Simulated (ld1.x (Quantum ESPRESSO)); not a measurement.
# A TM potential for copper, from input to tests

Task: generate the file, and judge it by its errors in other configurations, its logarithmic derivatives, its ghosts and its cutoff.

Method: ld1.x (Quantum ESPRESSO) 7.5, PBE, scalar-relativistic.

## Step 1: The design

Typed settings, in words:

| Property | Result |
| --- | --- |
| element | copper (Cu, Z = 29) |
| type | norm-conserving Troullier–Martins (Kleinman–Bylander form) |
| frozen core | [Ar] |
| valence charge | 11 |
| reference configuration | 3d10 4s1 4p0 |
| partial waves | 4s (bound): rc 2.15 bohr; 3d (bound): rc 0.90 bohr; 4p (bound, empty): rc 2.90 bohr |
| local potential | the p channel |
| core correction | not asked for |

The outer shells as boxes (Hund's rule for the drawing; the calculation is spin-unpolarised):

```
[Ar] core
3d [↑↓][↑↓][↑↓][↑↓][↑↓]
4s [↑ ]
4p [  ][  ][  ]
```

The nodes and maxima of the atom's own shells, from an earlier all-electron run, set the scale for the radii.

All-electron outer shells of the reference configuration (PBE, scalar-relativistic, ld1.x):

```csv
shell,level (eV),outermost node (bohr),outermost maximum (bohr)
3s,-114.70,0.29,0.61
3p,-72.14,0.26,0.62
3d,-5.04,–,0.60
4s,-4.61,0.89,2.27
4p,-0.70,0.97,3.65
```

## Step 2: The generation run

Cu.in reads:

```
 &input
   title='Cu', zed=29., rel=1, dft='PBE', iswitch=3,
   config='[Ar] 3d10 4s1 4p0',
   nld=3, rlderiv=3.15, eminld=-2.0, emaxld=5.0, deld=0.02
 /
 &inputp
   pseudotype=2, tm=.true., lloc=1,
   nlcc=.false.,
   file_pseudopw='Cu.UPF', file_wfcaegen='ae.wfc', file_wfcncgen='nc.wfc', file_beta='beta', file_chi='chi'
 /
3
4S  1  0   1.00   0.00  2.15  2.15  0.0
3D  3  2  10.00   0.00  0.90  0.90  0.0
4P  2  1   0.00   0.00  2.90  2.90  0.0
 &test
   configts(1)='3d10 4s1 4p0'
 /
```

Run with:

```console
$ ld1.x < Cu.in > Cu.out
```

Output in Cu.out (without the banner and most projector matrices):

```text
     Program LD1 v.7.5
     --------------------------- All-electron run ----------------------------

     Cu
     scalar relativistic calculation

     atomic number is 29.00
     dft =PBE   lsd =0 sic =0 latt =0  beta=0.20 tr2=1.0E-14
     Exchange-correlation= PBE
                           (   1   4   3   4   0   0   0)
     mesh =1199 r(mesh) = 100.25372 a.u. xmin = -7.00 dx = 0.01250
     1 Ry =  13.60569312 eV, c = 137.03599908

     n l     nl                  e(Ry)          e(Ha)          e(eV)
     1 0     1S 1( 2.00)      -650.5489      -325.2745     -8851.1694
     2 0     2S 1( 2.00)       -78.0904       -39.0452     -1062.4738
     2 1     2P 1( 6.00)       -67.3965       -33.6983      -916.9763
     3 0     3S 1( 2.00)        -8.4305        -4.2153      -114.7030
     3 1     3P 1( 6.00)        -5.3024        -2.6512       -72.1430
     3 2     3D 1(10.00)        -0.3703        -0.1851        -5.0378
     4 0     4S 1( 1.00)        -0.3388        -0.1694        -4.6093
     4 1     4P 1( 0.00)        -0.0512        -0.0256        -0.6967

     final scf error:  5.3E-15 reached in  32 iterations

     Etot =   -3309.701531 Ry,   -1654.850765 Ha,  -45030.783357 eV

     Ekin =    3358.932341 Ry,    1679.466170 Ha,   45700.602648 eV
     Encl =   -7969.314771 Ry,   -3984.657386 Ha, -108428.051175 eV
     Eh   =    1435.751702 Ry,     717.875851 Ha,   19534.397054 eV
     Exc  =    -135.070802 Ry,     -67.535401 Ha,   -1837.731883 eV

     normalization and overlap integrals

     s(1S/1S) =  1.000000  <r> =   0.0521  <r2> =    0.0037  r(max) =   0.0341
     s(2S/2S) =  1.000000  <r> =   0.2352  <r2> =    0.0653  r(max) =   0.1960
     s(2P/2P) =  1.000000  <r> =   0.2064  <r2> =    0.0523  r(max) =   0.1585
     s(3S/3S) =  1.000000  <r> =   0.7119  <r2> =    0.5863  r(max) =   0.6112
     s(3P/3P) =  1.000000  <r> =   0.7494  <r2> =    0.6650  r(max) =   0.6189
     s(3D/3D) =  1.000000  <r> =   1.0474  <r2> =    1.5756  r(max) =   0.6036
     s(4S/4S) =  1.000000  <r> =   2.9362  <r2> =   10.2155  r(max) =   2.2710
     s(4P/4P) =  1.000000  <r> =   5.1791  <r2> =   33.4210  r(max) =   3.6517

     ------------------------ End of All-electron run ------------------------

     --------------------- Generating NC pseudopotential ---------------------

      Generating local pot.: lloc=1, matching radius rcloc =   2.9000

      Wfc   4S  rcut= 2.133  Using Troullier-Martins method

      Wfc   3D  rcut= 0.889  Using Troullier-Martins method

     ------------------- End of pseudopotential generation -------------------

     [... the all-electron block is printed once more ...]


     Computing logarithmic derivative in   3.16285
     Computing logarithmic derivative in   3.16285
     Computing the partial wave expansion
     R is outside the sphere for l=    0 j= 0.00
       no projector for channel:   1
     R is outside the sphere for l=    2 j= 0.00

     ---------------------- Testing the pseudopotential ----------------------

     Cu
     scalar relativistic calculation

     atomic number is 29.00   valence charge is 11.00
     dft =PBE   lsd =0 sic =0 latt =0  beta=0.20 tr2=1.0E-14
     mesh =1199 r(mesh) = 100.25372 xmin = -7.00 dx = 0.01250

     n l     nl             e AE (Ry)        e PS (Ry)    De AE-PS (Ry)
     3 2     3D   1(10.00)       -0.37027       -0.37026       -0.00001
     1 0     4S   1( 1.00)       -0.33878       -0.33878        0.00000
     2 1     4P   1( 0.00)       -0.05121       -0.05121        0.00000

     eps = 6.7E-15  iter = 11

     Etot =   -3309.701531 Ry,   -1654.850765 Ha,  -45030.783357 eV
     Etotps =   -99.106078 Ry,     -49.553039 Ha,   -1348.406885 eV

     Ekin =     168.644381 Ry,      84.322190 Ha,    2294.523689 eV
     Encl =    -186.029346 Ry,     -93.014673 Ha,   -2531.058188 eV
     Ehrt =      99.785678 Ry,      49.892839 Ha,    1357.653318 eV
     Ecxc =     -15.873349 Ry,      -7.936674 Ha,    -215.967909 eV
     Epseu=    -165.633443 Ry,     -82.816721 Ha,   -2253.557794 eV

     ---------------------- End of pseudopotential test ----------------------
```

It took 1.6 s on 1 thread of Neoverse-V1, shared host. (Generation and the later configuration tests together.)

All-electron and pseudo partial waves u(r) = r·R(r), from the program's wave files:

```csv
r (bohr),4p AE,4p PS,3d AE,3d PS
0.145,0.0718,0.0022,0.2203,0.1009
0.290,-0.0287,0.0086,0.6359,0.5349
0.435,-0.1122,0.0193,0.8909,0.9300
0.580,-0.1271,0.0341,0.9708,1.0098
0.725,-0.0955,0.0528,0.9457,0.9503
0.870,-0.0426,0.0752,0.8744,0.8744
1.015,0.0165,0.1009,0.7889,0.7889
1.160,0.0746,0.1295,0.7040,0.7040
1.305,0.1283,0.1603,0.6254,0.6254
1.450,0.1767,0.1925,0.5551,0.5551
1.595,0.2194,0.2252,0.4930,0.4930
1.740,0.2569,0.2573,0.4386,0.4386
1.885,0.2895,0.2878,0.3910,0.3910
2.030,0.3177,0.3158,0.3492,0.3492
2.175,0.3418,0.3405,0.3126,0.3126
2.320,0.3623,0.3617,0.2803,0.2803
2.465,0.3796,0.3794,0.2518,0.2518
2.610,0.3939,0.3939,0.2264,0.2264
2.755,0.4057,0.4057,0.2040,0.2040
2.900,0.4150,0.4150,0.1839,0.1839
3.045,0.4223,0.4223,0.1660,0.1660
3.190,0.4277,0.4277,0.1500,0.1500
3.335,0.4314,0.4314,0.1357,0.1357
3.480,0.4336,0.4336,0.1228,0.1228
3.625,0.4344,0.4344,0.1112,0.1112
3.770,0.4341,0.4341,0.1008,0.1008
```

## Step 3: Configuration tests

Cu.test.in reads:

```
 &input
   title='Cu', zed=29., rel=1, dft='PBE', iswitch=2,
   config='[Ar] 3d10 4s1 4p0'
 /
 &test
   file_pseudo='Cu.UPF', nconf=8,
   configts(1)='3d10 4s1 4p0',
   configts(2)='3d10 4s0 4p0',
   configts(3)='3d9 4s0 4p0',
   configts(4)='3d8 4s0 4p0',
   configts(5)='3d9 4s2 4p0',
   configts(6)='3d9 4s1 4p0',
   configts(7)='3d9 4s1 4p1',
   configts(8)='3d10 4s0 4p1'
 /
```

Run with:

```console
$ ld1.x < Cu.test.in > Cu.test.out
```

Cu.test.out, the pseudopotential blocks, each with the warnings that came before it:

```text
     ---------------------- Testing the pseudopotential ----------------------

     Cu
     scalar relativistic calculation

     atomic number is 29.00   valence charge is 11.00
     dft =PBE   lsd =0 sic =0 latt =0  beta=0.20 tr2=1.0E-14
     mesh =1199 r(mesh) = 100.25372 xmin = -7.00 dx = 0.01250

     n l     nl             e AE (Ry)        e PS (Ry)    De AE-PS (Ry)
     3 2     3D   1(10.00)       -0.37027       -0.37026       -0.00001
     1 0     4S   1( 1.00)       -0.33878       -0.33878        0.00000
     2 1     4P   1( 0.00)       -0.05121       -0.05121        0.00000

     eps = 1.8E-15  iter = 16

     Etot =   -3309.701531 Ry,   -1654.850765 Ha,  -45030.783357 eV
     Etotps =   -99.106078 Ry,     -49.553039 Ha,   -1348.406886 eV

     Ekin =     168.644380 Ry,      84.322190 Ha,    2294.523686 eV
     Encl =    -186.029346 Ry,     -93.014673 Ha,   -2531.058188 eV
     Ehrt =      99.785678 Ry,      49.892839 Ha,    1357.653317 eV
     Ecxc =     -15.873349 Ry,      -7.936674 Ha,    -215.967909 eV
     Epseu=    -165.633443 Ry,     -82.816721 Ha,   -2253.557792 eV

     ---------------------- End of pseudopotential test ----------------------

     ---------------------- Testing the pseudopotential ----------------------

     Cu
     [...]
     n l     nl             e AE (Ry)        e PS (Ry)    De AE-PS (Ry)
     3 2     3D   1(10.00)       -1.00387       -0.99657       -0.00731  !
     1 0     4S   1( 0.00)       -0.87409       -0.87370       -0.00039
     2 1     4P   1( 0.00)       -0.48142       -0.48190        0.00049

     eps = 7.0E-15  iter =  8

     Etot =   -3309.102669 Ry,   -1654.551334 Ha,  -45022.635421 eV
     Etotps =   -98.506991 Ry,     -49.253496 Ha,   -1340.255895 eV
     dEtot_ae =       0.598862 Ry
     dEtot_ps =       0.599087 Ry,   Delta E=      -0.000225 Ry

     [...]
     ---------------------- End of pseudopotential test ----------------------

     Warning: n=3, l=2 expected 0 nodes, found 1
     ---------------------- Testing the pseudopotential ----------------------

     Cu
     [...]
     n l     nl             e AE (Ry)        e PS (Ry)    De AE-PS (Ry)
     3 2     3D   1( 9.00)       -2.17762       -2.22297        0.04535  !
     1 0     4S   1( 0.00)       -1.64243       -1.62857       -0.01386  !
     2 1     4P   1( 0.00)       -1.12816       -1.12434       -0.00382

     eps = 2.6E-16  iter =  9

     Etot =   -3307.534761 Ry,   -1653.767381 Ha,  -45001.302955 eV
     Etotps =   -96.924510 Ry,     -48.462255 Ha,   -1318.725137 eV
     dEtot_ae =       2.166770 Ry
     dEtot_ps =       2.181568 Ry,   Delta E=      -0.014799 Ry

     [...]
     ---------------------- End of pseudopotential test ----------------------

     ---------------------- Testing the pseudopotential ----------------------

     Cu
     [...]
     n l     nl             e AE (Ry)        e PS (Ry)    De AE-PS (Ry)
     3 2     3D   1( 8.00)       -3.59499       -3.73761        0.14262  !
     1 0     4S   1( 0.00)       -2.53770       -2.49769       -0.04001  !
     2 1     4P   1( 0.00)       -1.91536       -1.91716        0.00180

     eps = 2.3E-15  iter =  9

     Etot =   -3304.666857 Ry,   -1652.333428 Ha,  -44962.283127 eV
     Etotps =   -93.965127 Ry,     -46.982564 Ha,   -1278.460685 eV
     dEtot_ae =       5.034674 Ry
     dEtot_ps =       5.140951 Ry,   Delta E=      -0.106277 Ry

     [...]
     ---------------------- End of pseudopotential test ----------------------

     BEWARE! Errors in PS-KS equations
     ---------------------- Testing the pseudopotential ----------------------

     Cu
     [...]
     n l     nl             e AE (Ry)        e PS (Ry)    De AE-PS (Ry)
     3 2     3D   1( 9.00)       -0.69958       -0.75551        0.05593  !
     1 0     4S   1( 2.00)       -0.42717       -0.42516       -0.00201
     2 1     4P   1( 0.00)       -0.08609       -0.08513       -0.00096

     eps = 9.2E-15  iter = 39

     Etot =   -3309.556741 Ry,   -1654.778371 Ha,  -45028.813395 eV
     Etotps =   -98.936469 Ry,     -49.468235 Ha,   -1346.099239 eV
     dEtot_ae =       0.144790 Ry
     dEtot_ps =       0.169609 Ry,   Delta E=      -0.024819 Ry

     [...]
     ---------------------- End of pseudopotential test ----------------------

     ---------------------- Testing the pseudopotential ----------------------

     Cu
     [...]
     n l     nl             e AE (Ry)        e PS (Ry)    De AE-PS (Ry)
     3 2     3D   1( 9.00)       -1.38593       -1.44099        0.05506  !
     1 0     4S   1( 1.00)       -0.99920       -0.99546       -0.00374
     2 1     4P   1( 0.00)       -0.56486       -0.56386       -0.00100

     eps = 3.4E-15  iter = 30

     Etot =   -3308.850568 Ry,   -1654.425284 Ha,  -45019.205425 eV
     Etotps =   -98.232802 Ry,     -49.116401 Ha,   -1336.525357 eV
     dEtot_ae =       0.850962 Ry
     dEtot_ps =       0.873276 Ry,   Delta E=      -0.022314 Ry

     [...]
     ---------------------- End of pseudopotential test ----------------------

     ---------------------- Testing the pseudopotential ----------------------

     Cu
     [...]
     n l     nl             e AE (Ry)        e PS (Ry)    De AE-PS (Ry)
     3 2     3D   1( 9.00)       -0.85163       -0.90658        0.05495  !
     1 0     4S   1( 1.00)       -0.52491       -0.52206       -0.00285
     2 1     4P   1( 1.00)       -0.15499       -0.15416       -0.00083

     eps = 5.9E-15  iter = 31

     Etot =   -3309.200967 Ry,   -1654.600483 Ha,  -45023.972836 eV
     Etotps =   -98.582081 Ry,     -49.291040 Ha,   -1341.277538 eV
     dEtot_ae =       0.500564 Ry
     dEtot_ps =       0.523997 Ry,   Delta E=      -0.023433 Ry

     [...]
     ---------------------- End of pseudopotential test ----------------------

     ---------------------- Testing the pseudopotential ----------------------

     Cu
     [...]
     n l     nl             e AE (Ry)        e PS (Ry)    De AE-PS (Ry)
     3 2     3D   1(10.00)       -0.52571       -0.52223       -0.00347
     1 0     4S   1( 0.00)       -0.44612       -0.44590       -0.00023
     2 1     4P   1( 1.00)       -0.12603       -0.12607        0.00003

     eps = 2.7E-15  iter = 11

     Etot =   -3309.397502 Ry,   -1654.698751 Ha,  -45026.646835 eV
     Etotps =   -98.802042 Ry,     -49.401021 Ha,   -1344.270265 eV
     dEtot_ae =       0.304029 Ry
     dEtot_ps =       0.304036 Ry,   Delta E=      -0.000007 Ry

     [...]
     ---------------------- End of pseudopotential test ----------------------
```

1 test gave no usable energy difference (3d9 4s2 4p0).

The tests as a table, with energies relative to 3d10 4s1 4p0. A star marks tests that logged a warning.

| valence configuration | charge | ΔE all-electron (eV) | error AE − PS (meV) |
| --- | --- | --- | --- |
| 3d10 4s0 4p0 | +1 | 8.148 | -3.1 |
| 3d9 4s0 4p0 * | +2 | 29.480 | -201 |
| 3d8 4s0 4p0 | +3 | 68.500 | -1446 |
| 3d9 4s1 4p0 | +1 | 11.578 | -304 |
| 3d9 4s1 4p1 | 0 | 6.811 | -319 |
| 3d10 4s0 4p1 | 0 | 4.137 | -0.1 |

## Step 4: Logarithmic derivatives

Taken from the files of the generation run. The phase is arctan(r·u′/u) with u = r·R, unwrapped, with energies in Ry. A pole is an energy at which the radial function vanishes at the test radius. The pseudo phase is shifted by a multiple of π to meet the all-electron one at the reference energy. Levels narrower than the energy grid can be missing from the poles. The last column is the largest difference on the grid between −1 and +1 Ry.

| channel | radius (bohr) | reference (Ry) | poles AE | poles PS | window around the reference with phases within 0.05 rad (Ry) | largest difference near zero (rad) |
| --- | --- | --- | --- | --- | --- | --- |
| s | 3.16 | -0.34 | 0.38 | 0.40 | below 1.6 | 0.012 |
| p | 3.16 | -0.05 | 1.19 | 1.16 | below 2.3 | 0.005 |
| d | 3.16 | -0.37 | -0.33, 2.68 | -0.33, 3.23 | below 0.5 | 0.210 |

Phases (rad) along the scan:

```csv
E (Ry),d AE,d PS,s AE,s PS
-2.00,1.360,1.361,1.307,1.308
-1.52,1.333,1.334,1.243,1.244
-1.04,1.289,1.290,1.094,1.096
-0.56,1.150,1.154,0.326,0.328
-0.08,-1.879,-1.871,-1.297,-1.295
0.40,-2.098,-2.064,-1.576,-1.571
0.88,-2.743,-2.533,-1.697,-1.685
1.36,-4.083,-3.792,-1.812,-1.782
1.84,-4.499,-4.381,-2.013,-1.919
2.32,-4.646,-4.567,-2.698,-2.230
2.80,-4.731,-4.658,-4.043,-3.253
3.28,-4.801,-4.718,-4.428,-4.164
3.76,-4.885,-4.767,-4.561,-4.430
4.24,-5.038,-4.817,-4.630,-4.541
4.72,-5.595,-4.879,-4.676,-4.603
```

## Step 5: Plane-wave convergence, by spherical Bessel functions

A separate test, outside the generator: the pseudo-atom's Hamiltonian at the reference potential is diagonalised in spherical Bessel functions j_l(qr) that vanish at 20 bohr, with q² up to the cutoff.

All-electron valence levels (Ry): 4s -0.3388, 3d -0.3703, 4p -0.0512. The lowest levels of each channel (Ry) by cutoff; the last column sums, over occupied levels, occupation times the distance from the level at 400 Ry. A positive value is a state of the box, at any cutoff.

```csv
cutoff (Ry),s #1,s #2,d #1,p #1,f #1,Σ f·Δε (mRy)
8,-8.9262,-0.3331,0.0633,-0.0509,0.1122,4340.4
25,-11.7202,-0.3384,0.0633,-0.0511,0.1122,4335.0
50,-12.2367,-0.3388,0.0632,-0.0511,0.1122,4334.0
100,-12.2544,-0.3388,0.0626,-0.0511,0.1122,4327.9
180,-12.2548,-0.3388,-0.3179,-0.0511,0.1122,523.1
260,-12.2548,-0.3388,-0.3696,-0.0511,0.1122,5.4
400,-12.2548,-0.3388,-0.3702,-0.0511,0.1122,0.0
```

The sum stays within 10 mRy from 260 Ry and within 1 mRy only somewhere over 300 Ry. The sum leaves out empty levels, which can need more. Ghost test: ghost state, bound below the all-electron valence or empty levels of the same l: s at -166.7 eV.

## Step 6: Summary of results

| quantity | value |
| --- | --- |
| cutoffs for 10 and 1 mRy, occupied levels | 260 Ry and over 300 Ry |
| bound ghosts | s at -166.74 eV |
| largest test error (AE − PS) | -1446 meV, for 3d8 4s0 4p0 (1 test unsolved) |
| largest phase difference near zero energy, channels read | 0.210 rad |

**Reading.** A bound ghost (s) makes it unfit for use: electrons can fall into a state that the atom doesn't have. The worst unpolarised test, 3d8 4s0 4p0, is off by 1446 meV on 68.5 eV; by total energies transferability rates as poor. That test lies far up in energy; among those under 40 eV, nearer to bonding, the largest error is 319 meV. Of the tests 1 gave no usable energy difference, which is a warning in itself. By its cutoff, 260 Ry for the looser tolerance, it is very hard. The tighter tolerance needs over 300 Ry, and converged work needs a cutoff nearer that. The slowest level is 3d: taken alone it needs 260 Ry to come within 1 mRy, against 21 Ry for 4s. Of the channels read, d scatters worst near zero energy, by up to 0.21 rad.
